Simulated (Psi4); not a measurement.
# CHClFNOSi (SMILES O=C=N[SiH](F)Cl): HSE06/6-31G(d) (spherical functions)

Aim: the vertical singlet–triplet gap of CHClFNOSi at HSE06/6-31G* (spherical functions), from 2 runs. 

The calculation is run with Psi4 1.11.

### Step 1. The structure to begin with

The species is CHClFNOSi (7 atoms), meant as a singlet with charge 0. SMILES: `O=C=N[SiH](F)Cl`. The shape is that of a PBE0-D4/def2-TZVP optimisation. This is one conformer, not always the lowest.

Bond lengths: O1–C2 1.159 Å, C2–N3 1.198 Å, N3–Si4 1.686 Å, Si4–F5 1.581 Å, Si4–Cl6 2.029 Å, Si4–H7 1.466 Å. Angles: O1–C2–N3 177.6°, C2–N3–Si4 156.6°, N3–Si4–F5 108.1°, N3–Si4–Cl6 110.5°, F5–Si4–Cl6 108.3°, N3–Si4–H7 110.6°, F5–Si4–H7 109.0°, Cl6–Si4–H7 110.3°.

### Step 2. Energy and forces at HSE06/6-31G(d) (spherical functions)

Contents of job.py:

```python
import psi4

psi4.set_memory('1600 MB')
psi4.set_num_threads(1)
psi4.set_output_file('output.dat', False)

geom = psi4.geometry("""
O      0.815200    -2.357500     1.658700
C      0.512200    -1.559700     0.874600
N      0.199300    -0.771000     0.028300
Si    -0.274200     0.722000    -0.596700
F      0.917700     1.292700    -1.464400
Cl    -0.652900     2.033600     0.904000
H     -1.456100     0.571700    -1.450200
symmetry c1
no_reorient
no_com
""")

options = {'basis': '6-31G*', 'reference': 'rks', 'puream': True, 'e_convergence': 1e-09, 'd_convergence': 1e-08, 'scf_type': 'pk', 'dft_radial_points': 99, 'dft_spherical_points': 590}
psi4.set_options(options)

E = psi4.gradient('hse06', molecule=geom)
print('gradient / Eh bohr^-1')
print(E.np.round(6))
```

Command:

```sh
$ python job.py
```

output.dat:

```text
[...]
  Running in c1 symmetry.
[...]
  Nuclear repulsion =  337.961761525461839
[...]
  Multiplicity = 1
[...]
  Nalpha       = 31
  Nbeta        = 31
[...]
    Number of basis functions: 94
[...]
   @RKS iter   1: -1017.62584238358534   -1.44457e-01   7.81210e-03 DIIS/ADIIS
[...]
   @RKS iter  12: -1017.83809457728580   -1.25056e-11   4.79088e-09 DIIS
[...]
    Orbital Energies [Eh]
    ---------------------
    Doubly Occupied:
       1A   -101.701953     2A    -66.352970     3A    -24.781964
       4A    -19.283342     5A    -14.420928     6A    -10.388035
       7A     -9.528957     8A     -7.259720     9A     -7.253685
      10A     -7.253561    11A     -5.418017    12A     -3.753241
      13A     -3.752759    14A     -3.749688    15A     -1.225772
      16A     -1.150263    17A     -0.974652    18A     -0.860267
      19A     -0.651922    20A     -0.539572    21A     -0.521400
      22A     -0.496201    23A     -0.493070    24A     -0.472501
      25A     -0.469389    26A     -0.435117    27A     -0.396121
      28A     -0.359383    29A     -0.345391    30A     -0.329484
      31A     -0.325956
[...]
  @RKS Final Energy: -1017.83809457728580
   => Energetics <=
    Nuclear Repulsion Energy =            337.9617615254618386
    One-Electron Energy =               -2077.4071520311244967
    Two-Electron Energy =                 783.5324074686452605
    DFT Exchange-Correlation Energy =     -61.9251115402684889
    Empirical Dispersion Energy =           0.0000000000000000
    VV10 Nonlocal Energy =                  0.0000000000000000
    Total Energy =                      -1017.8380945772858013
[...]
 Multipole Moments:
 ------------------------------------------------------------------------------------
     Multipole            Electronic (a.u.)      Nuclear  (a.u.)        Total (a.u.)
 ------------------------------------------------------------------------------------
 L = 1.  Multiply by 2.5417464519 to convert [e a0] to [Debye]
 Dipole X            :         -5.7765731            5.3951681           -0.3814050
 Dipole Y            :        -44.0691071           43.9739269           -0.0951802
 Dipole Z            :        -21.2763127           20.9753931           -0.3009196
 Magnitude           :                                                    0.4950572
[...]
  -Total Gradient:
     Atom            X                  Y                   Z
    ------   -----------------  -----------------  -----------------
       1       -0.005159313761     0.013833922911    -0.013233990656
       2        0.000725543299    -0.002917628314     0.003079131442
       3        0.003487600024    -0.006456485830     0.006655321037
       4        0.007066591209     0.003022569544     0.001184383542
       5       -0.009092333890    -0.004528868539     0.006237788824
       6        0.001293988416    -0.003075630723    -0.004006187869
       7        0.001651120366     0.000140603253     0.000080317621
[...]
```

On the terminal:

```text
gradient / Eh bohr^-1
[[-5.1590e-03  1.3834e-02 -1.3234e-02]
 [ 7.2600e-04 -2.9180e-03  3.0790e-03]
 [ 3.4880e-03 -6.4560e-03  6.6550e-03]
 [ 7.0670e-03  3.0230e-03  1.1840e-03]
 [-9.0920e-03 -4.5290e-03  6.2380e-03]
 [ 1.2940e-03 -3.0760e-03 -4.0060e-03]
 [ 1.6510e-03  1.4100e-04  8.0000e-05]]
```

Wall time 33 s (1 thread of Intel Xeon 6975P-C (Granite Rapids), shared host); peak memory 0.83 GiB.

### Step 3. The triplet

Contents of input.dat:

```
memory 1600 MB

molecule {
  0 3
  O      0.815200    -2.357500     1.658700
  C      0.512200    -1.559700     0.874600
  N      0.199300    -0.771000     0.028300
  Si    -0.274200     0.722000    -0.596700
  F      0.917700     1.292700    -1.464400
  Cl    -0.652900     2.033600     0.904000
  H     -1.456100     0.571700    -1.450200
  symmetry c1
}

set globals {
  reference uks
  puream true
  e_convergence 1e-09
  d_convergence 1e-08
  scf_type pk
  dft_radial_points 99
  dft_spherical_points 590
  maxiter 100
}

E, wfn = gradient('hse06/6-31G*', return_wfn=True)
print_variables()
```

Command:

```sh
$ psi4 input.dat output.dat -n 1
```

output.dat, shortened:

```text
[...]
  Running in c1 symmetry.
[...]
  Nuclear repulsion =  337.961761525461839
[...]
  Multiplicity = 3
[...]
  Nalpha       = 32
  Nbeta        = 30
[...]
    Number of basis functions: 94
[...]
   @UKS iter   1: -1017.13805006974269    3.43336e-01   9.10207e-03 ADIIS/DIIS
[...]
   @UKS iter  29: -1017.59449555912215   -2.95586e-12   5.20192e-09 DIIS
[...]
   @S^2 Observed:                2.005562230E+00
[...]
  @UKS Final Energy: -1017.59449555912215
   => Energetics <=
    Nuclear Repulsion Energy =            337.9617615254618386
    One-Electron Energy =               -2077.1732928874798745
    Two-Electron Energy =                 783.5560926531744599
    DFT Exchange-Correlation Energy =     -61.9390568502787318
    Empirical Dispersion Energy =           0.0000000000000000
    VV10 Nonlocal Energy =                  0.0000000000000000
    Total Energy =                      -1017.5944955591221515
[...]
 Multipole Moments:
 ------------------------------------------------------------------------------------
     Multipole            Electronic (a.u.)      Nuclear  (a.u.)        Total (a.u.)
 ------------------------------------------------------------------------------------
 L = 1.  Multiply by 2.5417464519 to convert [e a0] to [Debye]
 Dipole X            :          1.3235810           -1.5822631           -0.2586821
 Dipole Y            :          1.9172426           -2.1848610           -0.2676184
 Dipole Z            :          0.3824992           -0.6451026           -0.2626034
 Magnitude           :                                                    0.4555179
[...]
  -Total Gradient:
     Atom            X                  Y                   Z
    ------   -----------------  -----------------  -----------------
       1       -0.037764759578     0.099519655359    -0.096290967770
       2        0.002059254687    -0.011282792193     0.003561623625
       3        0.027006239005    -0.067572501530     0.083726541540
       4        0.020271574665    -0.003041710295     0.015949679248
       5       -0.012317839666    -0.005098974107     0.004835838972
       6        0.000482651888    -0.014182586781    -0.014072767051
       7        0.000244250552     0.001662863371     0.002298583935
[...]
```

Wall time 73 s (1 thread of Intel Xeon 6975P-C (Granite Rapids), shared host); peak memory 0.83 GiB.

### Step 4. Outcome

At HSE06/6-31G* (spherical functions):

| quantity | value |
| --- | --- |
| singlet: total energy | -1017.83809 Eh |
| singlet: dipole moment | 1.26 D |
| singlet: HOMO energy | -8.87 eV |
| singlet: LUMO energy | -0.46 eV |
| singlet: HOMO–LUMO gap | 8.41 eV |
| singlet: largest force on an atom | 1.020 eV/Å |
| triplet: total energy | -1017.59450 Eh |
| triplet: dipole moment | 1.16 D |
| triplet: HOMO energy (highest over α and β) | -2.36 eV |
| triplet: ⟨S²⟩ | 2.006 |
| triplet: largest force on an atom | 7.381 eV/Å |
| vertical energy of the triplet above the singlet | 6.629 eV |

What this shows: At this shape the triplet lies 6.63 eV (640 kJ/mol) above the singlet. The largest force (singlet) is 1.02 eV/Å: the shape isn't a stationary point for this species at this level.
